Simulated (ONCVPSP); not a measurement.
**Pseudopotential generation for oxygen: ONCV, PBEsol**

Task: generate the file, and judge it by its errors in other configurations, its logarithmic derivatives, its ghosts and its cutoff.

Program: ONCVPSP 4.0.1.1 (patched build). Reference atom: PBEsol, scalar-relativistic, spherical and spin-unpolarised. All values are calculated.

## 1. The design

Typed settings, in words:

```json
{
 "element": "oxygen (O, Z = 8)",
 "type": "optimised norm-conserving Vanderbilt (ONCV)",
 "frozen core": "[He]",
 "valence charge": "6",
 "reference configuration": "2s2 2p4",
 "partial waves": "2s: rc 0.95 bohr, ncon 5, nbas 9, qcut 5.6 1/bohr, 1 projector; 2p: rc 1.65 bohr, ncon 3, nbas 7, qcut 7.4 1/bohr, 3 projectors, debl 3.6 Ha; d scattering state at 0.03 Ha: rc 1.35 bohr, ncon 4, nbas 9, qcut 6.5 1/bohr, 2 projectors, debl 3.8 Ha",
 "local potential": "polynomial inside 0.90 bohr (lpopt 2, dvloc0 4 Ha)",
 "core correction": "Teter function, fcfact 5.5, rcfact 1.7"
}
```

The nodes and maxima of the atom's own shells, from an earlier all-electron run, set the scale for the radii.

All-electron outer shells of the reference configuration (PBEsol, scalar-relativistic, ld1.x):

```
shell  level (eV)  outermost node (bohr)  outermost maximum (bohr)
   1s     -512.77                      –                      0.13
   2s      -23.81                   0.28                      0.87
   2p       -8.97                      –                      0.82
```

## 2. The generation run

File O.dat:

```
# ATOM AND REFERENCE CONFIGURATION
# atsym  z   nc   nv     iexc    psfile
  O 8.00    1    2  -116133      upf
#
#   n    l    f
    1    0    2.00
    2    0    2.00
    2    1    4.00
#
# PSEUDOPOTENTIAL AND OPTIMIZATION
# lmax
    2
#
#   l,   rc,      ep,       ncon, nbas, qcut
    0    0.95    0.00    5    9    5.60
    1    1.65    0.00    3    7    7.40
    2    1.35    0.03    4    9    6.50
#
# LOCAL POTENTIAL
# lloc, lpopt,  rc(5),   dvloc0
    4    2    0.90    4.00
#
# VANDERBILT-KLEINMAN-BYLANDER PROJECTORs
# l, nproj, debl
    0    1    3.70
    1    3    3.60
    2    2    3.80
#
# MODEL CORE CHARGE
# icmod, fcfact, rcfact
    3    5.50    1.70
#
# LOG DERIVATIVE ANALYSIS
# epsh1, epsh2, depsh
   -2.00    5.00    0.02
#
# OUTPUT GRID
# rlmax, drl
    6.00    0.01
#
# TEST CONFIGURATIONS
# ncnf
    4
# nvcnf
#   n    l    f
    2
    2    0    2.00
    2    1    3.00
#
    2
    2    0    2.00
    2    1    2.00
#
    2
    2    0    2.00
    2    1    1.00
#
    2
    2    0    1.00
    2    1    5.00
#
```

Run with:

```console
oncvpsp.x < O.dat > O.out
```

What the program wrote to O.out (without the consistency checks and plot data):

```text
ONCVPSP  (Optimized Norm-Conservinng Vanderbilt PSeudopotential)
scalar-relativistic version 4.0.1.1, modified

#   n    l    f        energy (Ha)
    1    0    2.00    -1.8844056E+01
    2    0    2.00    -8.7494968E-01
    2    1    4.00    -3.2979645E-01

Reference configufation results
  iterations    23
  all-electron total energy (Ha)   -7.47488464D+01

Begin loop to  construct optimized pseudo wave functions
and semi-local pseudopoentials for all angular momenta

Calculating optimized projector #   1

 for l=   0

    Fraction of norm inside rc  0.409613
    Optimizing pswf for qcut=   5.60 a_B^-1,  ecut=  15.67 Ha
    Residual kinetic energy error=  2.53D-02 Ha

    Energy error per electron        Cutoff
         Ha          eV             Ha
         0.01000     0.27211       25.00
         0.00100     0.02721      202.96
         0.00010     0.00272      248.97
         0.00001     0.00027      275.78

   Wellstate for l =  1  n =  5
     eigenvalue =   3.2702
     asymptotic potential =   3.7702
     half-point radius =  3.7423

   Wellstate for l =  1  n =  6
     eigenvalue =   6.8702
     asymptotic potential =   7.3702
     half-point radius =  3.2192

Calculating optimized projector #   1

 for l=   1

    Fraction of norm inside rc  0.765459
    Optimizing pswf for qcut=   7.40 a_B^-1,  ecut=  27.41 Ha
    Residual kinetic energy error=  1.05D-05 Ha

    Energy error per electron        Cutoff
         Ha          eV             Ha
         0.01000     0.27211       16.50
         0.00100     0.02721       20.95
         0.00010     0.00272       24.24
         0.00001     0.00027       27.92

Calculating optimized projector #   2

 for l=   1

    Fraction of norm inside rc  0.131517
    Optimizing pswf for qcut=   7.40 a_B^-1,  ecut=  27.41 Ha
    Residual kinetic energy error=  1.94D-04 Ha

    Energy error per electron        Cutoff
         Ha          eV             Ha
         0.01000     0.27211       19.44
         0.00100     0.02721       24.28
         0.00010     0.00272       34.32
         0.00001     0.00027       85.24

Calculating optimized projector #   3

 for l=   1

    Fraction of norm inside rc  0.099493
    Optimizing pswf for qcut=   7.40 a_B^-1,  ecut=  27.41 Ha
    Residual kinetic energy error=  3.37D-03 Ha

    Energy error per electron        Cutoff
         Ha          eV             Ha
         0.01000     0.27211       24.88
         0.00100     0.02721       31.59
         0.00010     0.00272       86.23
         0.00001     0.00027      107.00

   Wellstate for l =  2  n =  3
     eigenvalue =   0.0300
     asymptotic potential =   0.5300
     half-point radius = 62.2193

   Wellstate for l =  2  n =  5
     eigenvalue =   3.8300
     asymptotic potential =   4.3300
     half-point radius =  3.2813

Calculating optimized projector #   1

 for l=   2

    Fraction of norm inside rc  0.000002
    Optimizing pswf for qcut=   6.50 a_B^-1,  ecut=  21.15 Ha
    Residual kinetic energy error=  8.06D-07 Ha

    Energy error per electron        Cutoff
         Ha          eV             Ha
         0.01000     0.27211        0.00
         0.00100     0.02721        0.04
         0.00010     0.00272        0.12
         0.00001     0.00027        0.49

Calculating optimized projector #   2

 for l=   2

    Fraction of norm inside rc  0.134657
    Optimizing pswf for qcut=   6.50 a_B^-1,  ecut=  21.15 Ha
    Residual kinetic energy error=  2.02D-03 Ha

    Energy error per electron        Cutoff
         Ha          eV             Ha
         0.01000     0.27211       15.82
         0.00100     0.02721       23.26
         0.00010     0.00272       47.38
         0.00001     0.00027      133.26

Construct Vanderbilt / Kleinmman-Bylander projectors

B matrix Hermiticity error, ll=   1
   1   2    8.8987E-05
   1   3   -4.7880E-05
   2   3    1.3889E-04

  Orthonormal projector coefficients -6.5034E+00 -2.9893E+00 -8.0335E-01

B matrix Hermiticity error, ll=   2
   1   2   -2.7279E-07

  Orthonormal projector coefficients -3.9210E+00 -1.4492E+00

Model core correction analysis
  based on d2Exc/dn_idn_j

d2excae - all-electron derivatives

   -5.267672D-02   -4.559931D-02
   -4.560118D-02   -4.423572D-02

d2excps - pseudofunction derivatives with no core correction

   -5.263417D-02   -4.732327D-02
   -4.732414D-02   -4.478315D-02

rms 2nd derivative error    1.249213E-03

rmatch, rhocmatch    0.3992    8.4996

Teter function model core charge with specified parameters

d2excps - pseudofunction derivatives with core correction

   -4.838865D-02   -4.497319D-02
   -4.497391D-02   -4.291477D-02

rms 2nd derivative error    2.286804E-03

Pseudoatom total energy  -15.541040

Diagnostic tests using Vanderbilt-Kleinman-Bylander pseudopotentials
  1 or more projectors used as specified by nproj input data

   l    rcore       rmatch      e in        delta e   norm test  slope test

   0   0.9502639   0.9791160  -0.8749497  -0.0000178   0.9999978   1.0000428

   1   1.6575111   1.7078368  -0.3297964  -0.0000286   0.9999918   0.9999447
   1   1.6575111   1.7078368   3.2702035  -0.0001356   1.0000961   1.0000961
   1   1.6575111   1.7078368   6.8702035  -0.0000014   1.0003074   1.0003074

   2   1.3524621   1.3935258   0.0300000   0.0000091   1.0000354   1.0000354
   2   1.3524621   1.3935258   3.8300000   0.0000260   1.0001688   1.0001688

 Testing for bound ghosts
   n   l    E NL Schr. Eq   E Basis Diag.   E Cutoff

   1   0       -0.874967       -0.846629    288.90

   2   1       -0.329825       -0.328084    110.06

 Testing for highly-localized positive-energy ghosts
       l    <radius>/rc     E Basis Diag.   E Cutoff

Test configuration 0

   n   l     f        eae           eps        diff
   1   0  2.0000  -18.84405558
   2   0  2.0000   -0.87494968   -0.87496743   -1.78D-05
   2   1  4.0000   -0.32979645   -0.32982501   -2.86D-05

    Total energies and differences
      AE_ref= -7.47488464D+01  AE_tst= -7.47488464D+01  dif=  0.00D+00
      PS_ref= -1.55410400D+01  PS_tst= -1.55410400D+01  dif= -1.78D-15
      PSP excitation error=  1.78D-15

Test configuration 1

   n   l     f        eae           eps        diff
   1   0  2.0000  -19.53636641
   2   0  2.0000   -1.45099116   -1.44977997    1.21D-03
   2   1  3.0000   -0.89529505   -0.88881895    6.48D-03

    Total energies and differences
      AE_ref= -7.47488464D+01  AE_tst= -7.41476423D+01  dif=  6.01D-01
      PS_ref= -1.55410400D+01  PS_tst= -1.49421712D+01  dif=  5.99D-01
      PSP excitation error=  2.34D-03

Test configuration 2

   n   l     f        eae           eps        diff
   1   0  2.0000  -20.42356599
   2   0  2.0000   -2.13629191   -2.12693033    9.36D-03
   2   1  2.0000   -1.58428943   -1.55697608    2.73D-02

    Total energies and differences
      AE_ref= -7.47488464D+01  AE_tst= -7.29173588D+01  dif=  1.83D+00
      PS_ref= -1.55410400D+01  PS_tst= -1.37272106D+01  dif=  1.81D+00
      PSP excitation error=  1.77D-02

Test configuration 3

   n   l     f        eae           eps        diff
   1   0  2.0000  -21.48996181
   2   0  2.0000   -2.91170515   -2.88261271    2.91D-02
   2   1  1.0000   -2.37983204   -2.30955664    7.03D-02

    Total energies and differences
      AE_ref= -7.47488464D+01  AE_tst= -7.09436692D+01  dif=  3.81D+00
      PS_ref= -1.55410400D+01  PS_tst= -1.18001079D+01  dif=  3.74D+00
      PSP excitation error=  6.42D-02

Test configuration 4

   n   l     f        eae           eps        diff
   1   0  2.0000  -18.86943363
   2   0  1.0000   -0.89202786   -0.89451179   -2.48D-03
   2   1  5.0000   -0.34541289   -0.34784056   -2.43D-03

    Total energies and differences
      AE_ref= -7.47488464D+01  AE_tst= -7.42029585D+01  dif=  5.46D-01
      PS_ref= -1.55410400D+01  PS_tst= -1.49951160D+01  dif=  5.46D-01
      PSP excitation error= -3.61D-05
```

Run time: 5.3 s. Hardware: 1 thread of Neoverse-N1, shared host.

All-electron and pseudo partial waves u(r) = r·R(r), from the program's wave files:

```
r (bohr)    2s AE   2s PS   2p AE   2p PS
   0.082  -0.4098  0.1055  0.0742  0.0235
   0.165  -0.3387  0.2044  0.2226  0.0923
   0.248  -0.0951  0.3093  0.3803  0.1982
   0.330   0.1768  0.4220  0.5190  0.3271
   0.413   0.4248  0.5285  0.6331  0.4678
   0.495   0.6227  0.6274  0.7192  0.6028
   0.578   0.7710  0.7384  0.7807  0.7228
   0.660   0.8703  0.8474  0.8192  0.8159
   0.742   0.9297  0.9235  0.8395  0.8793
   0.825   0.9570  0.9566  0.8450  0.9125
   0.908   0.9590  0.9590  0.8389  0.9177
   0.990   0.9422  0.9422  0.8241  0.9008
   1.072   0.9121  0.9121  0.8030  0.8685
   1.155   0.8724  0.8724  0.7770  0.8266
   1.238   0.8266  0.8266  0.7479  0.7810
   1.320   0.7780  0.7780  0.7172  0.7363
   1.402   0.7278  0.7278  0.6854  0.6944
   1.485   0.6769  0.6769  0.6527  0.6557
   1.568   0.6269  0.6269  0.6201  0.6205
   1.650   0.5791  0.5791  0.5883  0.5883
   1.733   0.5327  0.5327  0.5568  0.5568
   1.815   0.4894  0.4894  0.5265  0.5265
   1.898   0.4480  0.4480  0.4970  0.4970
   1.980   0.4098  0.4098  0.4689  0.4689
   2.062   0.3742  0.3742  0.4420  0.4420
   2.145   0.3408  0.3408  0.4159  0.4159
```

Densities times 4π (e/bohr³); a dash where the program caps the true core:

```
r (bohr)  pseudo valence  true core  model core
   0.082           3.639          –       44.63
   0.248           5.664          –       30.47
   0.413           8.407      6.973       13.83
   0.578           9.519     0.6469       3.855
   0.742           8.716    0.06398      0.5557
   0.908           6.317    0.00635     0.02027
   1.072           4.074  0.0006652   0.0006063
   1.238           2.484  6.949e-05   0.0003453
   1.402           1.521  7.641e-06   1.645e-05
   1.568          0.9463  8.282e-07   2.444e-05
   1.733          0.6019      1e-07   1.022e-06
   1.898          0.3857          0   3.241e-06
   2.062          0.2497          0           0
```

## 3. Transferability, from the output's test configurations

Excitation and ionisation energies from 2s2 2p4, with the error of the potential.

| valence configuration | charge | ΔE all-electron (eV) | error AE − PS (meV) |
| --- | --- | --- | --- |
| 2s2 2p3 | +1 | 16.360 | +64 |
| 2s2 2p2 | +2 | 49.838 | +482 |
| 2s2 2p1 | +3 | 103.543 | +1747 |
| 2s1 2p5 | 0 | 14.854 | -1.0 |

## 4. Scattering by logarithmic derivatives

Taken from the files of the generation run. The phase is arctan(r·R′/R) of the radial function R, unwrapped, with energies in Ha. A pole is an energy at which the radial function vanishes at the test radius. The pseudo phase is shifted by a multiple of π to meet the all-electron one at the reference energy. Levels narrower than the energy grid can be missing from the poles. The last column is the largest difference on the grid between −0.5 and +0.5 Ha.

| channel | radius (bohr) | reference (Ha) | poles AE | poles PS | window around the reference with phases within 0.05 rad (Ha) | largest difference near zero (rad) |
| --- | --- | --- | --- | --- | --- | --- |
| s | 0.96 | -0.87 | 4.31 | 3.75 | below 4.7 | 0.003 |
| p | 1.68 | -0.33 | 0.21 | 0.21 | the whole range | 0.000 |
| d | 1.37 | 0.03 | none | none | the whole range | 0.000 |

Phases (rad) along the scan:

```
E (Ha)    s AE    s PS    p AE    p PS
 -1.98  -0.368  -0.374   1.088   1.088
 -1.62  -0.568  -0.570   0.980   0.980
 -1.26  -0.740  -0.741   0.770   0.770
 -0.90  -0.883  -0.883   0.256   0.256
 -0.54  -0.999  -1.000  -0.726  -0.727
 -0.18  -1.094  -1.095  -1.305  -1.305
  0.18  -1.172  -1.175  -1.557  -1.557
  0.54  -1.236  -1.240  -1.716  -1.716
  0.90  -1.290  -1.297  -1.862  -1.862
  1.26  -1.337  -1.345  -2.047  -2.047
  1.62  -1.376  -1.387  -2.355  -2.355
  1.98  -1.411  -1.425  -2.938  -2.938
  2.34  -1.442  -1.458  -3.656  -3.656
  2.70  -1.470  -1.490  -4.084  -4.084
  3.06  -1.496  -1.519  -4.300  -4.300
  3.42  -1.519  -1.547  -4.423  -4.424
  3.78  -1.541  -1.573  -4.504  -4.504
  4.14  -1.562  -1.600  -4.561  -4.561
  4.50  -1.581  -1.627  -4.605  -4.605
  4.86  -1.600  -1.654  -4.641  -4.641
```

## 5. Convergence and ghost test

Read off the output, the cutoffs (Ha) at which the residual kinetic energy of the hardest occupied pseudo-wave falls to 1 and 0.1 mHa per electron: 203 Ha and 249 Ha.

The program's own ghost test: no bound ghost flagged; no localised positive-energy state flagged.

Cutoff (Ha) at which the first wave of each channel reaches a given error (Ha per electron):

```
  error      s     p    d
1.0e-02   25.0  16.5  0.0
3.2e-03  107.5  18.9  0.0
1.0e-03  203.0  21.0  0.0
3.2e-04  230.5  22.6  0.1
1.0e-04  249.0  24.2  0.1
3.2e-05  263.9  26.1  0.3
1.0e-05  275.8  27.9  0.5
```

## 6. What came out

| quantity | value |
| --- | --- |
| cutoffs for 1 and 0.1 mHa per electron, occupied waves | 203 Ha and 249 Ha |
| bound ghosts | none found |
| GHOST(+) flags | none at low energy |
| largest test error (AE − PS) | +1747 meV, for 2s2 2p1 |
| largest phase difference near zero energy, channels read | 0.003 rad |
| rms error of d²Exc/dn², without and with the model core | 1.25 and 2.29 mHa |

**Reading.** By total energies transferability is poor: the largest error is 1747 meV on 103.5 eV, for 2s2 2p1. That test lies far up in energy; among those under 40 eV, nearer to bonding, the largest error is 64 meV. The potential is very hard: the looser tolerance needs 203 Ha. At the looser tolerance the 2s wave is the slowest; 2p needs 21 Ha. The program's ghost test flags no bound state. Near zero energy the phases of the channels with partial waves agree within 0.003 rad. These are tests on the free atom; a crystal test is still owed.
